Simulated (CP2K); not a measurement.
**GFN1-xTB run of BSiH3ClO (SMILES [SiH3]O[B]Cl)**

Aim: the energy change on altering one bond length of BSiH3ClO at GFN1-xTB, from 2 runs. 

Program for the calculation: CP2K 2026.2.

2 further runs of the same task are left out: 1 that didn't finish, 1 set aside as unsound or not needed.

**1. Starting point**

The species is BSiH3ClO (7 atoms), meant as a doublet with charge 0. As SMILES, `[SiH3]O[B]Cl`. The coordinates come from a PBE0-D4/def2-TZVP relaxation. This is one conformer, not always the lowest.

Bond lengths: Si1–O2 1.667 Å, O2–B3 1.324 Å, B3–Cl4 1.747 Å, Si1–H5 1.480 Å, Si1–H6 1.482 Å, Si1–H7 1.480 Å. Angles: Si1–O2–B3 133.9°, O2–B3–Cl4 123.5°, O2–Si1–H5 107.1°, O2–Si1–H6 109.9°, O2–Si1–H7 107.2°, H5–Si1–H6 110.9°, H5–Si1–H7 110.6°, H6–Si1–H7 110.9°.

**2. Energy and forces at GFN1-xTB**

Input file molecule.inp:

```
&GLOBAL
 PROJECT_NAME molecule
 RUN_TYPE ENERGY_FORCE
 PRINT_LEVEL MEDIUM
&END GLOBAL

&FORCE_EVAL
 METHOD QUICKSTEP
 &DFT
  CHARGE 0
  MULTIPLICITY 2
  LSD T
  # Quickstep
  &QS
   METHOD XTB
   EPS_DEFAULT 1.0E-10
   &XTB
    GFN_TYPE 1
    CHECK_ATOMIC_CHARGES F
   &END XTB
  &END QS
  # no periodic images
  &POISSON
   PERIODIC NONE
   POISSON_SOLVER ANALYTIC
  &END POISSON
  # SCF settings
  &SCF
   SCF_GUESS ATOMIC
   EPS_SCF 1.0E-06
   MAX_SCF 50
   &OT ON
    MINIMIZER DIIS
    PRECONDITIONER FULL_ALL
   &END OT
   &OUTER_SCF
    EPS_SCF 1.0E-06
    MAX_SCF 10
   &END OUTER_SCF
  &END SCF
  # extra output
  &PRINT
   &MOMENTS
    PERIODIC F
    REFERENCE COM
    MAX_MOMENT 1
   &END MOMENTS
   &MO_CUBES
    NLUMO 1
    NHOMO -1
    WRITE_CUBE F
   &END MO_CUBES
   &HIRSHFELD OFF
   &END HIRSHFELD
  &END PRINT
 &END DFT
 # atoms, cell and kinds
 &SUBSYS
  &CELL
   ABC [angstrom] 19.2 20.4 18.9
   PERIODIC NONE
  &END CELL
  &COORD
   UNIT bohr
   Si    -1.0828131     1.4652936     0.7082694
   O      0.0848487    -1.2252984    -0.4414400
   B      2.3738740    -1.9692836    -1.1274106
   Cl     3.0330104    -4.9828298    -2.3037651
   H     -2.2701280     0.8632269     3.1673700
   H      0.9743428     3.3383902     1.0227198
   H     -2.9976726     2.3818108    -1.1119149
  &END COORD
  &TOPOLOGY
   &CENTER_COORDINATES
   &END CENTER_COORDINATES
  &END TOPOLOGY
 &END SUBSYS
 # extra output
 &PRINT
  &FORCES ON
  &END FORCES
 &END PRINT
&END FORCE_EVAL
```

Launch:

```
$ OMP_NUM_THREADS=1 cp2k.psmp -i molecule.inp -o molecule.out
```

What it wrote:

```text
CP2K| version string:                                       CP2K version 2026.2
[...]
 GLOBAL| Method name                                                        CP2K
[...]
 GLOBAL| Run type                                                   ENERGY_FORCE
[...]
                             - Atoms:                                          7
[...]
                             - Spherical basis functions:                     32
[...]
 Number of electrons:                                                         12
[...]
     1 OT DIIS     0.15E+00    0.0     0.05005636       -13.7929136740 -1.38E+01
[...]
    12 OT DIIS     0.15E+00    0.0     0.00000026       -13.9061553670 -1.67E-10
  *** SCF run converged in    12 steps ***
[...]
 TB_DIPOLE| Moment [Debye]          0.40251000       1.86938271       0.57564891
 TB_DIPOLE| Derivative [a.u.]       0.00000000       0.00000000       0.00000000
[...]
 ENERGY| Total FORCE_EVAL ( QS ) energy [hartree]            -13.906155366985105
 FORCES| Atomic forces [hartree/bohr]
 FORCES|   Atom     x               y               z               |f|
 FORCES|      1 -1.22600984E-02 -2.65337507E-03  1.37031349E-03   1.26185646E-02
 FORCES|      2 -3.10933703E-02  3.28196375E-02  1.71069184E-02   4.83381106E-02
 FORCES|      3  4.00243066E-02 -7.89744875E-03 -1.00887050E-02   4.20249543E-02
 FORCES|      4 -2.62329790E-03 -1.17896938E-02 -3.66219917E-03   1.26210251E-02
 FORCES|      5  5.52048678E-03  1.31411808E-03 -9.20253248E-03   1.08115348E-02
 FORCES|      6 -7.65295849E-03 -7.71929815E-03 -1.44832529E-03   1.09659921E-02
 FORCES|      7  8.08493174E-03 -4.07393982E-03  5.92453008E-03   1.08195732E-02
 FORCES| Sum     3.12250226E-17  1.04083409E-16 -9.97465999E-17
 FORCES| Total atomic force                                       1.47505058E-16
[...]
```

It took 1.2 s on 1 thread of Intel Xeon Platinum 8488C (Sapphire Rapids), shared host; peak memory 0.19 GiB.

**3. The distorted shape**

Input file gas.inp:

```
&GLOBAL
  PROJECT_NAME gas
  RUN_TYPE ENERGY_FORCE
  PRINT_LEVEL MEDIUM
&END

&FORCE_EVAL
  METHOD Quickstep
  &DFT
    CHARGE 0
    MULTIPLICITY 2
    UKS T
    &QS
      METHOD XTB
      EPS_DEFAULT 1.0E-10
      &XTB
        GFN_TYPE 1
        CHECK_ATOMIC_CHARGES F
      &END
    &END
    &POISSON
      PERIODIC NONE
      POISSON_SOLVER ANALYTIC
    &END
    &SCF
      SCF_GUESS ATOMIC
      EPS_SCF 1.0E-06
      MAX_SCF 50
      &OT ON
        MINIMIZER DIIS
        PRECONDITIONER FULL_ALL
      &END
      &OUTER_SCF
        EPS_SCF 1.0E-06
        MAX_SCF 10
      &END
    &END
    &PRINT
      &MOMENTS
        PERIODIC F
        REFERENCE COM
        MAX_MOMENT 1
      &END
      &MO_CUBES
        NLUMO 1
        NHOMO -1
        WRITE_CUBE F
      &END
      &HIRSHFELD OFF
      &END
    &END
  &END
  &SUBSYS
    &CELL
      ABC [angstrom] 19.4 20.4 20.2
      PERIODIC NONE
    &END
    &COORD
      UNIT bohr
      Si     0.1045075     2.0673642    -1.7508445
      O      1.2721693    -0.6232279    -2.9005539
      B      3.5611946    -1.3672131    -3.5865244
      Cl     4.2203310    -4.3807593    -4.7628790
      H     -2.2701280     0.8632269     3.1673700
      H      2.1616634     3.9404607    -1.4363941
      H     -1.8103520     2.9838813    -3.5710287
    &END
    &TOPOLOGY
      &CENTER_COORDINATES
      &END
    &END
  &END
  &PRINT
    &FORCES ON
    &END
  &END
&END
```

Launch:

```
$ OMP_NUM_THREADS=1 cp2k.psmp -i gas.inp > gas.out 2>&1
```

What it wrote:

```text
CP2K| version string:                                       CP2K version 2026.2
[...]
 GLOBAL| Method name                                                        CP2K
[...]
 GLOBAL| Run type                                                   ENERGY_FORCE
[...]
                             - Atoms:                                          7
[...]
                             - Spherical basis functions:                     32
[...]
 Number of electrons:                                                         12
[...]
     1 OT DIIS     0.15E+00    0.0     0.08652711       -13.4903022026 -1.35E+01
[...]
    23 OT DIIS     0.15E+00    0.0     0.00000087       -13.7553599004 -3.51E-10
  *** SCF run converged in    23 steps ***
[...]
 TB_DIPOLE| Moment [Debye]          1.68087029       1.97024590      -1.62833990
 TB_DIPOLE| Derivative [a.u.]       0.00000000       0.00000000       0.00000000
[...]
 ENERGY| Total FORCE_EVAL ( QS ) energy [hartree]            -13.755359900508500
 FORCES| Atomic forces [hartree/bohr]
 FORCES|   Atom     x               y               z               |f|
 FORCES|      1 -2.43389731E-02 -1.31070379E-02  2.74957232E-02   3.89896761E-02
 FORCES|      2 -2.42160247E-02  3.54991092E-02  1.71181739E-02   4.62561832E-02
 FORCES|      3  3.31449854E-02 -1.28180620E-02 -1.24058051E-02   3.76403610E-02
 FORCES|      4 -1.70417396E-03 -8.36542143E-03 -1.49883962E-03   8.66781430E-03
 FORCES|      5  1.95481388E-02  1.05224179E-02 -3.97475511E-02   4.55271219E-02
 FORCES|      6 -6.32164802E-03 -7.47732485E-03  2.81817405E-03   1.01890002E-02
 FORCES|      7  3.88769558E-03 -4.25368089E-03  6.22012470E-03   8.47926467E-03
 FORCES| Sum    -6.76542156E-17  1.13624388E-16 -1.12757026E-16
 FORCES| Total atomic force                                       1.73786482E-16
[...]
```

It took 1.4 s on 1 thread of Intel Xeon Platinum 8488C (Sapphire Rapids), shared host; peak memory 0.19 GiB.

**4. What came out**

Level: GFN1-xTB.

| quantity | value |
| --- | --- |
| first shape: total energy | -13.90616 Eh |
| first shape: dipole moment (from atomic charges alone) | 2.00 D |
| first shape: HOMO energy (highest over α and β) | -8.54 eV |
| first shape: dispersion energy | -5.61 kJ/mol |
| first shape: largest force on an atom | 2.486 eV/Å |
| distorted shape: total energy | -13.75536 Eh |
| distorted shape: dipole moment (from atomic charges alone) | 3.06 D |
| distorted shape: HOMO energy (highest over α and β) | -8.86 eV |
| distorted shape: dispersion energy | -6.12 kJ/mol |
| distorted shape: largest force on an atom | 2.379 eV/Å |
| energy change with the Si1–H5 bond stretched from 1.480 to 2.960 Å | 4.103 eV |

What this shows: With the Si1–H5 bond stretched from 1.480 to 2.960 Å the energy rises by 4.10 eV (396 kJ/mol). The first shape isn't relaxed at this level, so the change isn't measured from a minimum. The largest force (first shape) is 2.49 eV/Å: the shape isn't a stationary point for this species at this level. The dipole (first shape) comes from point charges on the atoms alone, without atomic dipoles, so it is partial. The dipole (distorted shape) comes from point charges on the atoms alone, without atomic dipoles, so it is partial.
